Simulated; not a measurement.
**RbSi2: a trial structure relaxed**

Where does this trial cell of RbSi2 go when cell and atoms are let free?

Program: an electronic-structure code. Level of theory: DFT PBE, scalar-relativistic, plane waves, PAW. These are calculated values, not measurements.

### Step 1. The structure to begin with

It takes space group P6/mmm (No. 191, hexagonal). Conventional cell: a = 4.516 Å, b = 4.516 Å, c = 4.512 Å, α = 90.00°, β = 90.00°, γ = 120.00°. Rb (site symmetry 6/mmm) is surrounded by 12 Si at 3.45 Å. Si (site symmetry -6m2) is surrounded by 3 Si at 2.61 Å and 6 Rb at 3.45 Å.

Coordinates:

```cif
data_structure
_symmetry_space_group_name_H-M 'P6/mmm'
_symmetry_Int_Tables_number 191
_cell_length_a 4.5164
_cell_length_b 4.5164
_cell_length_c 4.5125
_cell_angle_alpha 90.000
_cell_angle_beta 90.000
_cell_angle_gamma 120.000
_cell_volume 79.71
loop_
_atom_site_label
_atom_site_type_symbol
_atom_site_symmetry_multiplicity
_atom_site_Wyckoff_symbol
_atom_site_fract_x
_atom_site_fract_y
_atom_site_fract_z
_atom_site_occupancy
Rb1 Rb 1 b 0.00000 0.00000 0.50000 1
Si1 Si 2 c 0.33333 0.66667 0.00000 1
```

Recipe of the guess: random cell by space group and Wyckoff sites (P6/mmm, No. 191). The dimensions are guesses.

### Step 2. A first look at the guess

The input, input.yaml:

```yaml
crystal:
  lattice:
    - [4.51641434, 0.0, 0.0]
    - [-2.25820717, 3.91132955, 0.0]
    - [0.0, 0.0, 4.5124519]
  atoms:
    - { symbol: Rb, position: [0.0, 0.0, 0.5] }
    - { symbol: Si, position: [0.33333333, 0.66666667, 0.0] }
    - { symbol: Si, position: [0.66666667, 0.33333333, 0.0] }
basis:
  ecutwfc: 420
kpoints:
  mp_grid: { grid: [6, 6, 4] }
hamiltonian:
  xc: pbe
scf:
  occupations: { method: gaussian, width: 0.1 }
  lower_state_search: "off"
output:
  forces: true
  stress: true
  eigenvalues: true
```

The run is started by

```
> dft run input.yaml --threads 1 --pin off --max-ram 2560MiB --backend cpu --events-out ev --progress --plain --runs-dir out
```

What it wrote (excerpt; [...] marks lines left out):

```text
Warning: RAYON_NUM_THREADS=1 ignored (pool sized by the plan → 1); use --threads N
[...]
Pseudopotentials: kind: paw
Pseudopotential: Rb, paw, valence charge 9, recommended cutoff 420 eV (normal), Rb.paw
Pseudopotential: Si, paw, valence charge 4, recommended cutoff 420 eV (normal), Si.paw
Functional definition: PBE
[...]
Crystal: 3 atoms, lattice volume = 79.713 Å³
Basis set: ecut = 420 eV, 1533 PW (Γ), exchange–correlation on 64×64×64 points (8 copies of the dense FFT grid, shifted against one another)
Bands: 13, of which v1, the nominal top of the filled ones, is band 9 counted from 1 (8 counted from 0)
Symmetry: 24 space group operations
Space group: P6/mmm (ITA 191), of the structure as read, at distance tolerance 4.3e-5 Å
[...]
SCF converged after 6 iterations
Free energy (F): -4537.650324 eV
[...]
E sigma→0 (E₀):  -4537.646427 eV
Entropy (-TS):   -0.007796 eV (-2.599 meV/atom)
Fermi energy:    5.834096 eV
[...]
--- Forces (eV/Å), atoms counted from 1 ---
  atom   1  Rb     0.00000000     0.00000000     0.00000000
  atom   2  Si     0.00000000     0.00000000     0.00000000
  atom   3  Si     0.00000000    -0.00000000    -0.00000000
[...]
--- Stress (GPa, compression-positive) ---
       -3.855858       0.000000       0.000000
        0.000000      -3.855858       0.000000
        0.000000       0.000000       8.588674
  P = ⅓ Tr σ = 0.2923 GPa (2.923 kbar)
--- Band table (eV; the first three rows and the last of 21) ---
  k-point 0: bands = ["-20.7754", "-5.0443", "-4.8835", "-4.8835", "-3.8990", "3.6374", "3.9223", "3.9223", "4.9375", "7.6432", "7.9276", "7.9276", "9.9422"]
[...]
```

It took 1.5 s on 1 thread of Arm Neoverse V1, shared host; peak memory 0.3 GiB.

Read-out: pressure 0.3 GPa, largest force 0.00 eV/Å, gap on this mesh none (metal). A guess like this is first relaxed loosely on the coarse mesh.

(Part 1 of 3 ends here.)
